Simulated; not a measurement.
# TiGe2: one candidate structure, part 2 of 3

Where does TiGe2 go from the start given, CaC2 type (I4/mmm, No. 139)?

DFT PBE, scalar-relativistic, plane waves, PAW. Earlier steps stand in the parts before.

### 3 Rough relaxation on the coarse mesh

input.yaml reads:

```yaml
crystal:
  lattice:
    - [-1.9574361557, 1.9574361557, 3.2103965741]
    - [1.9574361557, -1.9574361557, 3.2103965741]
    - [1.9574361557, 1.9574361557, -3.2103965741]
  atoms:
    - { symbol: Ti, position: [0.0, 0.0, 0.0] }
    - { symbol: Ge, position: [0.593, 0.593, 0.0] }
    - { symbol: Ge, position: [0.407, 0.407, 0.0] }
basis:
  ecutwfc: 420
kpoints:
  mp_grid: { grid: [6, 6, 6] }
hamiltonian:
  xc: pbe
scf:
  occupations: { method: gaussian, width: 0.1 }
  lower_state_search: "off"
output:
  forces: true
  stress: true
  eigenvalues: true
relax:
  adjacent_minimum: "off"
  f_tol: 0.04
  max_steps: 70
  cell: { stress_tol: 0.4 }
```

Command:

```console
> dft run input.yaml --threads 1 --pin off --max-ram 2560MiB --backend cpu --events-out ev --progress --plain --runs-dir out
```

The program printed:

```text
Warning: RAYON_NUM_THREADS=1 ignored (pool sized by the plan → 1); use --threads N
Engine: dft, x86_64-unknown-linux-gnu
Pseudopotentials: kind: paw
Pseudopotential: Ti, paw, valence charge 12, recommended cutoff 420 eV (normal), Ti.paw
Pseudopotential: Ge, paw, valence charge 14, recommended cutoff 420 eV (normal), Ge.paw
Functional definition: PBE
  parameter kappa = 0.804
  parameter beta = 0.06672455060314922
  exchange = pbe_x(kappa = kappa, mu = beta*pi^2/3)
  correlation = pbe_c(beta = beta)
Crystal: 3 atoms, lattice volume = 49.203 Å³
Basis set: ecut = 420 eV, 951 PW (Γ), exchange–correlation on 60×60×60 points (8 copies of the dense FFT grid, shifted against one another)
Bands: 24, of which v1, the nominal top of the filled ones, is band 20 counted from 1 (19 counted from 0)
Symmetry: 16 space group operations
Space group: I4/mmm (ITA 139), of the structure as read, at distance tolerance 3.7e-5 Å
k-points: 30 of 216
Non-local potential: Ti, projectors of the file, l = 0: 3, l = 1: 2, l = 2: 3, l = 3: 1
Non-local potential: Ge, projectors of the file, l = 0: 2, l = 1: 2, l = 2: 3, l = 3: 1
PAW form: soft (Blöchl's): semilocal exchange-correlation on the pseudo side does not see the compensation charge
PAW one-centre angular grid: Ti, 590 points (default); XC on 64 Gauss nodes
PAW one-centre angular grid: Ge, 590 points (default); XC on 64 Gauss nodes
Initial density: superposition of atomic densities (neutral atoms: chi_scale 0, normalization atom), corrected by the library's trained network
Initial wavefunctions: pseudopotential atomic-orbital guess
Functional: x = pbe(κ = 0.804, μ = 0.2195149727645171), c = pbe(β = 0.06672455060314922)
SCF iter   1: F=—  HF=-11044.229129 eV  |F-HF|=—  |Δ(HF+E_count)|=         —  Δρ=5.82e-2  dr2=1.58e0  ethr=1.77e-3  ⟨swp⟩=5.1  Hψ=3544  notcnv=0
preconditioner: auto → LDOS  [metal: Δε(μ)=0.067 eV  Ē_g=6.867 eV  σ=0.100 eV  W_gap=0.36  n_scr=14 (ndim 8)  ℏωp=18.3 eV  f_vac=0.016  D(μ)=1.94/eV (n_scr^D=14)  β→1.0]
SCF iter   2: F=—  HF=-11044.394254 eV  |F-HF|=—  |Δ(HF+E_count)|=   1.65e-1  Δρ=4.16e-2  dr2=1.09e0  ethr=1.77e-3  ⟨swp⟩=4.3  Hψ=1825  notcnv=0  defer=1
preconditioner: auto → Kerker (q_TF=auto, 2.636 Å⁻¹)  [metal: Δε(μ)=0.022 eV  Ē_g=6.282 eV  σ=0.100 eV  W_gap=0.12  n_scr=14 (ndim 8)  ℏωp=18.3 eV  f_vac=0.000  D(μ)=4.07/eV (n_scr^D=58)  β→0.5]
SCF iter   3: F=—  HF=-11043.783025 eV  |F-HF|=—  |Δ(HF+E_count)|=   6.11e-1  Δρ=1.22e-2  dr2=4.86e-2  ethr=1.77e-3  ⟨swp⟩=2.8  Hψ=1448  notcnv=0
SCF iter   4: F=—  HF=-11043.793123 eV  |F-HF|=—  |Δ(HF+E_count)|=   1.01e-2  Δρ=3.00e-3  dr2=3.80e-3  ethr=1.22e-4  ⟨swp⟩=2.0  Hψ=1143  notcnv=0
SCF iter   5: F=—  HF=-11043.793930 eV  |F-HF|=—  |Δ(HF+E_count)|=   8.07e-4  Δρ=9.91e-4  dr2=6.55e-4  ethr=9.51e-6  ⟨swp⟩=2.1  Hψ=911  notcnv=0
SCF iter   6: F=—  HF=-11043.793999 eV  |F-HF|=—  |Δ(HF+E_count)|=   6.87e-5  Δρ=3.39e-4  dr2=8.69e-5  ethr=1.64e-6  ⟨swp⟩=2.0  Hψ=1240  notcnv=0
SCF iter   7: F=—  HF=-11043.794003 eV  |F-HF|=—  |Δ(HF+E_count)|=   4.25e-6  Δρ=8.55e-5  dr2=3.07e-6  ethr=2.17e-7  ⟨swp⟩=3.0  Hψ=1283  notcnv=0
SCF iter   8: F=—  HF=-11043.794004 eV  |F-HF|=—  |Δ(HF+E_count)|=   1.04e-6  Δρ=2.48e-5  dr2=2.91e-7  ethr=7.67e-9  ⟨swp⟩=2.0  Hψ=898  notcnv=0
SCF iter   9: F=-11043.794004 eV  HF=-11043.794004 eV  |F-HF|=7.42e-10  |Δ(HF+E_count)|=   1.15e-8  Δρ=3.43e-6  dr2=3.65e-9  ethr=2.50e-10  ⟨swp⟩=5.0  Hψ=2931  notcnv=0
SCF 1 converged in 9 iterations: F = -11043.794004 eV  dr2 = 3.65e-9
relax step   1: F+E_penalty+E_count = -11043.79400409 eV  Δ(F+E_penalty+E_count) = +0.000e0 eV  max|allowed force component| = 1.738e2 eV/Å  Δτ_max = 0.0000 Å  P = +225.714 GPa  Ω = 49.203 Å³  (9 SCF iters, dr2 threshold 1.00e-7 eV, accepted)
Crystal: 3 atoms, lattice volume = 50.088 Å³
Basis set: ecut = 420 eV, 991 PW (Γ), exchange–correlation on 60×60×60 points (8 copies of the dense FFT grid, shifted against one another)
Initial density: handed on by an earlier stage of this run
Initial wavefunctions: those handed on with the density
iter 1 solved again at ethr=4.42e-4 eV; its pass at ethr=3.10e-3 eV (dr2=1.77e-1 eV) is discarded
SCF iter   1: F=—  HF=-11080.839544 eV  |F-HF|=—  |Δ(HF+E_count)|=         —  Δρ=3.39e-2  dr2=1.75e-1  ethr=4.42e-4  ⟨swp⟩=1.0  Hψ=4095  notcnv=0
preconditioner: auto → Kerker (q_TF=auto, 2.628 Å⁻¹)  [metal: Δε(μ)=0.067 eV  Ē_g=19.396 eV  σ=0.100 eV  W_gap=0.36  n_scr=14 (ndim 8)  ℏωp=29.7 eV  f_vac=0.000  D(μ)=1.88/eV (n_scr^D=14)]
SCF iter   2: F=—  HF=-11080.884531 eV  |F-HF|=—  |Δ(HF+E_count)|=   4.50e-2  Δρ=2.33e-2  dr2=9.19e-2  ethr=4.37e-4  ⟨swp⟩=2.0  Hψ=1320  notcnv=0
SCF iter   3: F=—  HF=-11080.951009 eV  |F-HF|=—  |Δ(HF+E_count)|=   6.65e-2  Δρ=1.01e-2  dr2=2.68e-2  ethr=2.30e-4  ⟨swp⟩=2.0  Hψ=1324  notcnv=0
SCF iter   4: F=—  HF=-11080.968789 eV  |F-HF|=—  |Δ(HF+E_count)|=   1.78e-2  Δρ=3.17e-3  dr2=5.54e-3  ethr=6.70e-5  ⟨swp⟩=2.0  Hψ=1320  notcnv=0
SCF iter   5: F=—  HF=-11080.967739 eV  |F-HF|=—  |Δ(HF+E_count)|=   1.05e-3  Δρ=1.02e-3  dr2=7.84e-4  ethr=1.38e-5  ⟨swp⟩=2.0  Hψ=1481  notcnv=0
SCF iter   6: F=—  HF=-11080.967587 eV  |F-HF|=—  |Δ(HF+E_count)|=   1.52e-4  Δρ=3.30e-4  dr2=8.93e-5  ethr=1.96e-6  ⟨swp⟩=2.1  Hψ=1231  notcnv=0
SCF iter   7: F=—  HF=-11080.967561 eV  |F-HF|=—  |Δ(HF+E_count)|=   2.59e-5  Δρ=7.07e-5  dr2=4.39e-6  ethr=2.23e-7  ⟨swp⟩=2.0  Hψ=879  notcnv=0
SCF iter   8: F=-11080.967561 eV  HF=-11080.967561 eV  |F-HF|=1.93e-8  |Δ(HF+E_count)|=   6.81e-7  Δρ=2.03e-5  dr2=2.43e-7  ethr=7.50e-10  ⟨swp⟩=3.1  Hψ=2967  notcnv=0
the search or the solves at the SCF's close seem to have found levels that the self-consistency loop had missed (the run counts 1). By its estimate they hold under 1e-12 electrons; where the run keeps them, the occupations were computed again with them
SCF 2 converged in 8 iterations: F = -11080.967561 eV  dr2 = 2.43e-7
relax step   2: F+E_penalty+E_count = -11080.96756067 eV  Δ(F+E_penalty+E_count) = -3.717e1 eV  max|allowed force component| = 3.643e1 eV/Å  Δτ_max = 0.1954 Å  P = +69.596 GPa  Ω = 50.088 Å³  energy of the carried Pulay correction = -1.040e-2 eV  (8 SCF iters, dr2 threshold 3.00e-7 eV, accepted)
Crystal: 3 atoms, lattice volume = 51.928 Å³
Basis set: ecut = 420 eV, 1039 PW (Γ), exchange–correlation on 60×60×60 points (8 copies of the dense FFT grid, shifted against one another)
iter 1 solved again at ethr=1.34e-4 eV; its pass at ethr=3.10e-3 eV (dr2=5.35e-2 eV) is discarded
SCF iter   1: F=—  HF=-11085.254784 eV  |F-HF|=—  |Δ(HF+E_count)|=         —  Δρ=1.08e-2  dr2=5.49e-2  ethr=1.34e-4  ⟨swp⟩=1.0  Hψ=3610  notcnv=0
preconditioner: auto → Kerker (q_TF=auto, 2.612 Å⁻¹)  [metal: Δε(μ)=0.057 eV  Ē_g=18.764 eV  σ=0.100 eV  W_gap=0.31  n_scr=14 (ndim 8)  ℏωp=29.1 eV  f_vac=0.000  D(μ)=1.54/eV (n_scr^D=14)]
SCF iter   2: F=—  HF=-11085.249725 eV  |F-HF|=—  |Δ(HF+E_count)|=   5.06e-3  Δρ=6.67e-3  dr2=1.91e-2  ethr=1.34e-4  ⟨swp⟩=2.1  Hψ=842  notcnv=0
SCF iter   3: F=—  HF=-11085.247553 eV  |F-HF|=—  |Δ(HF+E_count)|=   2.17e-3  Δρ=3.29e-3  dr2=8.27e-3  ethr=4.78e-5  ⟨swp⟩=2.0  Hψ=1319  notcnv=0
SCF iter   4: F=—  HF=-11085.245595 eV  |F-HF|=—  |Δ(HF+E_count)|=   1.96e-3  Δρ=8.73e-4  dr2=4.79e-4  ethr=2.07e-5  ⟨swp⟩=3.0  Hψ=1385  notcnv=0
SCF iter   5: F=—  HF=-11085.245572 eV  |F-HF|=—  |Δ(HF+E_count)|=   2.30e-5  Δρ=3.21e-4  dr2=5.74e-5  ethr=1.20e-6  ⟨swp⟩=2.6  Hψ=1221  notcnv=0
SCF iter   6: F=—  HF=-11085.245550 eV  |F-HF|=—  |Δ(HF+E_count)|=   2.16e-5  Δρ=1.09e-4  dr2=7.46e-6  ethr=1.44e-7  ⟨swp⟩=2.0  Hψ=1201  notcnv=0
SCF iter   7: F=—  HF=-11085.245549 eV  |F-HF|=—  |Δ(HF+E_count)|=   7.91e-7  Δρ=3.58e-5  dr2=6.39e-7  ethr=1.87e-8  ⟨swp⟩=2.0  Hψ=1194  notcnv=0
SCF iter   8: F=-11085.245549 eV  HF=-11085.245549 eV  |F-HF|=1.89e-9  |Δ(HF+E_count)|=   8.76e-8  Δρ=8.33e-6  dr2=3.49e-8  ethr=7.50e-10  ⟨swp⟩=4.3  Hψ=2601  notcnv=0
SCF 3 converged in 8 iterations: F = -11085.245549 eV  dr2 = 3.49e-8
relax step   3: F+E_penalty+E_count = -11085.24554935 eV  Δ(F+E_penalty+E_count) = -4.278e0 eV  max|allowed force component| = 2.082e1 eV/Å  Δτ_max = 0.0313 Å  P = +38.920 GPa  Ω = 51.928 Å³  energy of the carried Pulay correction = -3.147e-2 eV  (8 SCF iters, dr2 threshold 3.00e-7 eV, accepted)
[... from here on, the SCF cycles and remarks between the steps are left out ...]
relax step   4: F+E_penalty+E_count = -11088.22378584 eV  Δ(F+E_penalty+E_count) = -2.978e0 eV  max|allowed force component| = 9.144e0 eV/Å  Δτ_max = 0.0550 Å  P = +16.343 GPa  Ω = 53.112 Å³  energy of the carried Pulay correction = -4.462e-2 eV  (7 SCF iters, dr2 threshold 3.00e-7 eV, accepted)
relax step   5: F+E_penalty+E_count = -11089.44628997 eV  Δ(F+E_penalty+E_count) = -1.223e0 eV  max|allowed force component| = 3.777e0 eV/Å  Δτ_max = 0.0478 Å  P = +6.755 GPa  Ω = 52.383 Å³  energy of the carried Pulay correction = -3.656e-2 eV  (7 SCF iters, dr2 threshold 3.00e-7 eV, accepted)
relax step   6: F+E_penalty+E_count = -11089.91928153 eV  Δ(F+E_penalty+E_count) = -4.730e-1 eV  max|allowed force component| = 1.461e0 eV/Å  Δτ_max = 0.0379 Å  P = +3.853 GPa  Ω = 50.784 Å³  energy of the carried Pulay correction = -1.846e-2 eV  (7 SCF iters, dr2 threshold 3.00e-7 eV, accepted)
relax step   7: F+E_penalty+E_count = -11090.02388367 eV  Δ(F+E_penalty+E_count) = -1.046e-1 eV  max|allowed force component| = 2.438e-1 eV/Å  Δτ_max = 0.0358 Å  P = -3.339 GPa  Ω = 52.746 Å³  energy of the carried Pulay correction = -4.059e-2 eV  (6 SCF iters, dr2 threshold 3.00e-7 eV, accepted)
relax step   8: F+E_penalty+E_count = -11090.12825963 eV  Δ(F+E_penalty+E_count) = -1.044e-1 eV  max|allowed force component| = 2.306e-1 eV/Å  Δτ_max = 0.0131 Å  P = -0.434 GPa  Ω = 50.351 Å³  energy of the carried Pulay correction = -1.346e-2 eV  (6 SCF iters, dr2 threshold 3.00e-7 eV, accepted)
relax step   9: F+E_penalty+E_count = -11090.12887030 eV  Δ(F+E_penalty+E_count) = -6.107e-4 eV  max|allowed force component| = 1.611e-1 eV/Å  Δτ_max = 0.0246 Å  P = +4.139 GPa  Ω = 46.767 Å³  energy of the carried Pulay correction = +2.965e-2 eV  (7 SCF iters, dr2 threshold 3.00e-7 eV, rejected (line search))
relax step  10: F+E_penalty+E_count = -11090.17005249 eV  Δ(F+E_penalty+E_count) = -4.179e-2 eV  max|allowed force component| = 5.096e-3 eV/Å  Δτ_max = 0.0174 Å  P = +0.116 GPa  Ω = 49.219 Å³  energy of the carried Pulay correction = -1.820e-4 eV  (9 SCF iters, accepted)
relax step  11: F+E_penalty+E_count = -11090.29233852 eV  Δ(F+E_penalty+E_count) = -1.223e-1 eV  max|allowed force component| = 1.949e-2 eV/Å  Δτ_max = 0.0000 Å  P = +1.437 GPa  Ω = 49.219 Å³  stress off target by 7.02e0 GPa  SCF on the basis re-selected at this cell (its energy is not comparable with the rows above)  (7 SCF iters)
relax step  12: F+E_penalty+E_count = -11090.33351204 eV  Δ(F+E_penalty+E_count) = -4.117e-2 eV  max|allowed force component| = 5.963e-2 eV/Å  Δτ_max = 0.0027 Å  P = +1.591 GPa  Ω = 48.864 Å³  energy of the carried Pulay correction = +9.251e-5 eV  (6 SCF iters, dr2 threshold 3.00e-7 eV, accepted)
relax step  13: F+E_penalty+E_count = -11090.36366780 eV  Δ(F+E_penalty+E_count) = -3.016e-2 eV  max|allowed force component| = 5.351e-2 eV/Å  Δτ_max = 0.0067 Å  P = -0.057 GPa  Ω = 49.323 Å³  energy of the carried Pulay correction = +2.933e-5 eV  (6 SCF iters, dr2 threshold 3.00e-7 eV, accepted)
relax step  14: F+E_penalty+E_count = -11090.37793230 eV  Δ(F+E_penalty+E_count) = -1.426e-2 eV  max|allowed force component| = 7.959e-3 eV/Å  Δτ_max = 0.0110 Å  P = +0.225 GPa  Ω = 49.011 Å³  energy of the carried Pulay correction = +1.163e-4 eV  (6 SCF iters, dr2 threshold 3.00e-7 eV, accepted)
relax step  15: F+E_penalty+E_count = -11090.37268333 eV  Δ(F+E_penalty+E_count) = +5.249e-3 eV  max|allowed force component| = 6.305e-2 eV/Å  Δτ_max = 0.0055 Å  P = +0.084 GPa  Ω = 48.981 Å³  energy of the carried Pulay correction = +1.495e-4 eV  (6 SCF iters, dr2 threshold 3.00e-7 eV, rejected (line search))
relax step  16: F+E_penalty+E_count = -11090.37950838 eV  Δ(F+E_penalty+E_count) = -1.576e-3 eV  max|allowed force component| = 1.033e-2 eV/Å  Δτ_max = 0.0001 Å  P = -0.089 GPa  Ω = 49.112 Å³  energy of the carried Pulay correction = +1.069e-4 eV  (7 SCF iters, accepted)
Basis set: ecut = 420 eV, 987 PW (Γ), exchange–correlation on 72×72×72 points (8 copies of the dense FFT grid, shifted against one another)
iter 1 solved again at ethr=8.66e-8 eV; its pass at ethr=3.10e-3 eV (dr2=3.47e-5 eV) is discarded
SCF iter   1: F=—  HF=-11090.376624 eV  |F-HF|=—  |Δ(HF+E_count)|=         —  Δρ=1.72e-3  dr2=3.26e-5  ethr=8.66e-8  ⟨swp⟩=3.0  Hψ=4359  notcnv=0
preconditioner: auto → Kerker (q_TF=auto, 2.637 Å⁻¹)  [metal: Δε(μ)=0.103 eV  Ē_g=18.662 eV  σ=0.100 eV  W_gap=0.44  n_scr=10 (ndim 8)  ℏωp=30.0 eV  f_vac=0.000  D(μ)=2.54/eV (n_scr^D=32)]
SCF iter   2: F=—  HF=-11090.379373 eV  |F-HF|=—  |Δ(HF+E_count)|=   2.75e-3  Δρ=8.75e-4  dr2=8.63e-6  ethr=8.15e-8  ⟨swp⟩=2.1  Hψ=831  notcnv=0
SCF iter   3: F=—  HF=-11090.380306 eV  |F-HF|=—  |Δ(HF+E_count)|=   9.33e-4  Δρ=5.93e-5  dr2=1.04e-7  ethr=2.16e-8  ⟨swp⟩=2.2  Hψ=1166  notcnv=0
SCF iter   4: F=—  HF=-11090.380301 eV  |F-HF|=—  |Δ(HF+E_count)|=   4.29e-6  Δρ=4.74e-6  dr2=7.02e-9  ethr=2.60e-10  ⟨swp⟩=2.0  Hψ=1195  notcnv=0
SCF iter   5: F=—  HF=-11090.380301 eV  |F-HF|=—  |Δ(HF+E_count)|=   1.21e-9  Δρ=2.20e-6  dr2=2.05e-9  ethr=1.75e-11  ⟨swp⟩=2.0  Hψ=1020  notcnv=0
SCF iter   6: F=-11090.380301 eV  HF=-11090.380301 eV  |F-HF|=3.64e-11  |Δ(HF+E_count)|=  4.00e-11  Δρ=3.76e-7  dr2=6.35e-11  ethr=4.80e-12  ⟨swp⟩=4.0  Hψ=2191  notcnv=0
SCF 17 converged in 6 iterations: F = -11090.380301 eV  dr2 = 6.35e-11
relax step  17: F+E_penalty+E_count = -11090.38030138 eV  Δ(F+E_penalty+E_count) = -7.930e-4 eV  max|allowed force component| = 9.043e-3 eV/Å  Δτ_max = 0.0000 Å  P = -0.029 GPa  Ω = 49.112 Å³  stress off target by 1.32e-1 GPa  SCF on the basis re-selected at this cell (its energy is not comparable with the rows above)  (6 SCF iters)
basis re-selected at this cell: Δ(F+E_penalty+E_count) = -7.930e-4 eV, ΔP = +0.060 GPa vs the last step (what re-selecting the basis moved, of the pressure what is left beyond the Pulay correction that the steps carried, after the strain that the cell walked since its last selection, with what the two solves' SCF thresholds leave and, on support functions, any second-order correction that the steps lacked; it is no measure of the basis error at this ecutwfc). The dense FFT grid was sized anew with the basis: this SCF ran on 36×36×36 points, the steps before it on 32×32×32, so part of this shift can come from that change (see relax.cell in the input reference). This SCF's stress stands 1.32e-1 GPa from its target on what of the cell is left free (relax.cell.stress_tol is 4.00e-1 GPa) and its largest allowed force component is 9.04e-3 eV/Å (relax.f_tol is 4.00e-2 eV/Å): within both
SCF converged after 6 iterations
Free energy (F): -11090.380301 eV
Harris-Foulkes:  -11090.380301 eV  (|F-HF|=3.64e-11)
Internal energy: -11090.367588 eV  (E = F + TS)
E sigma→0 (E₀):  -11090.373944 eV
Entropy (-TS):   -0.012714 eV (-4.238 meV/atom)
Fermi energy:    13.165135 eV
--- Per-component energies (eV) ---
  E_band       = -314.289476
  E_kinetic    = 496.373990
  E_local      = -4826.784050  (includes V_loc(G=0)·N_el)
  E_nonlocal   = 843.346386
  E_hartree    = 2109.485498
  E_xc         = -250.253153
  E_vxc        = -253.418763  (∫ρ·V_xc dr)
  E_paw        = -5085.331132  (= ΣΔE_a)
  E_vpaw       = -792.779183  (= ΣTr[D̂ρ^β])
  E_aug_tail   = 0.000763  (compensation charges beyond the density's cutoff)
  E_ewald      = -4377.205889
  E_smearing   = -0.012714  (= −TS)
  E_closure    = 0.000000  (closes the sum)
  Σ components = -11090.380301   (vs F -11090.380301, Δ=0.00e0)
--- Forces (eV/Å), atoms counted from 1 ---
  atom   1  Ti    -0.00000000     0.00000000     0.00000000
  atom   2  Ge    -0.00000000     0.00000000    -0.00904346
  atom   3  Ge     0.00000000    -0.00000000     0.00904346
  max |Σ_I F_I| component: 1.39e-17 eV/Å
--- Stress (GPa, compression-positive) ---
        0.022408      -0.000000       0.000000
       -0.000000       0.022408      -0.000000
        0.000000      -0.000000      -0.131777
  P = ⅓ Tr σ = -0.0290 GPa (-0.290 kbar)
--- Band table (eV; the first three rows and the last of 30) ---
  k-point 0: bands = ["-43.4038", "-19.7482", "-19.6122", "-19.6122", "-10.9713", "-10.9672", "-10.9416", "-10.9416", "-10.9250", "-10.9227", "-10.8977", "-10.8874", "-10.8874", "-10.8636", "0.8326", "8.2846", "8.8578", "12.6146", "12.6146", "12.8058", "15.0997", "16.1033", "16.4133", "17.3947"]
  k-point 1: bands = ["-43.4001", "-19.7427", "-19.6361", "-19.6341", "-10.9801", "-10.9616", "-10.9465", "-10.9346", "-10.9289", "-10.9097", "-10.9037", "-10.8938", "-10.8771", "-10.8575", "1.5660", "8.0710", "9.3888", "11.2193", "12.3017", "12.6404", "13.4115", "15.2886", "16.3593", "16.7950"]
  k-point 2: bands = ["-43.3927", "-19.7327", "-19.6798", "-19.6778", "-10.9985", "-10.9612", "-10.9438", "-10.9314", "-10.9170", "-10.9008", "-10.8988", "-10.8921", "-10.8736", "-10.8491", "3.5594", "7.6459", "9.3269", "9.4148", "11.9104", "12.1372", "12.4784", "16.0276", "16.1337", "16.3711"]
  k-point 29: bands = ["-43.4037", "-19.7523", "-19.6121", "-19.6121", "-10.9922", "-10.9758", "-10.9638", "-10.9627", "-10.9627", "-10.8933", "-10.8669", "-10.8668", "-10.8668", "-10.8581", "2.0036", "4.0634", "12.6169", "13.3397", "13.6257", "13.6257", "14.2244", "14.2244", "15.1141", "15.8856"]
--- Relaxed structure (15 steps of the walk, 13 accepted, 2 SCFs on fresh bases) ---
  F+E_penalty+E_count = -11090.38030138 eV   max|allowed force component| = 9.043e-3 eV/Å   (the final SCF, on the basis selected at the relaxed cell)
  cell:  # Å, volume = 49.1125 Å³
    - [-1.6743809241423657, 1.674380924142366, 4.379489648871736]
    - [1.6743809241423657, -1.674380924142366, 4.379489648871736]
    - [1.6743809241423657, 1.674380924142366, -4.379489648871736]
  atoms:
    - { symbol: Ti, position: [-1.3733782518785607e-18, -1.3733782518785717e-18, -9.397311423087203e-33] }
    - { symbol: Ge, position: [0.6637292009562837, 0.6637292009562837, 2.0849617303184318e-33] }
    - { symbol: Ge, position: [0.33627079904371626, 0.33627079904371626, 3.082612405816621e-33] }
```

It took 75 s on 1 thread of Intel Xeon Platinum 8259CL at 2.50GHz (Skylake/Cascade Lake), shared host; peak memory 0.44 GiB.

The steps of the relaxation:

```csv
step,E - E(step 1) (eV/cell),largest force component (eV/Å),pressure (GPa),volume (Å³)
1,0.0000,173.7693,225.71,49.20
2,-37.1736,36.4294,69.60,50.09
3,-41.4515,20.8174,38.92,51.93
4,-44.4298,9.1437,16.34,53.11
5,-45.6523,3.7769,6.76,52.38
6,-46.1253,1.4612,3.85,50.78
7,-46.2299,0.2438,-3.34,52.75
8,-46.3343,0.2306,-0.43,50.35
9,-46.3349,0.1611,4.14,46.77
10,-46.3760,0.0051,0.12,49.22
11,-46.4983,0.0195,1.44,49.22
12,-46.5395,0.0596,1.59,48.86
13,-46.5697,0.0535,-0.06,49.32
14,-46.5839,0.0080,0.22,49.01
15,-46.5787,0.0631,0.08,48.98
16,-46.5855,0.0103,-0.09,49.11
17,-46.5863,0.0090,-0.03,49.11
```

Step 1 is the start. Steps 11, 17 each repeat the geometry before them on a plane-wave basis chosen anew, so the energy can jump there without any move. Steps 9, 15 were tried and not accepted. The walk judges its steps with a correction for the finite basis (Pulay term) that this column leaves out, so accepted steps can climb here and lower ones be refused.

Lengths and angles in the start's conventional setting:

|  | before | after | change |
| --- | --- | --- | --- |
| a (Å) | 3.915 | 3.349 | -14.5 % |
| b (Å) | 3.915 | 3.349 | -14.5 % |
| c (Å) | 6.421 | 8.759 | +36.4 % |
| volume (Å³/atom) | 16.40 | 16.37 | -0.2 % |
| shortest distance (Å) | 1.194 | 2.768 | +131.8 % |
| space group (0.01 Å) | I4/mmm | I4/mmm | same |

Forces and stress were held to the start's 16 operations: a distortion of lower symmetry was not tested.

(Part 2 of 3 ends here.)
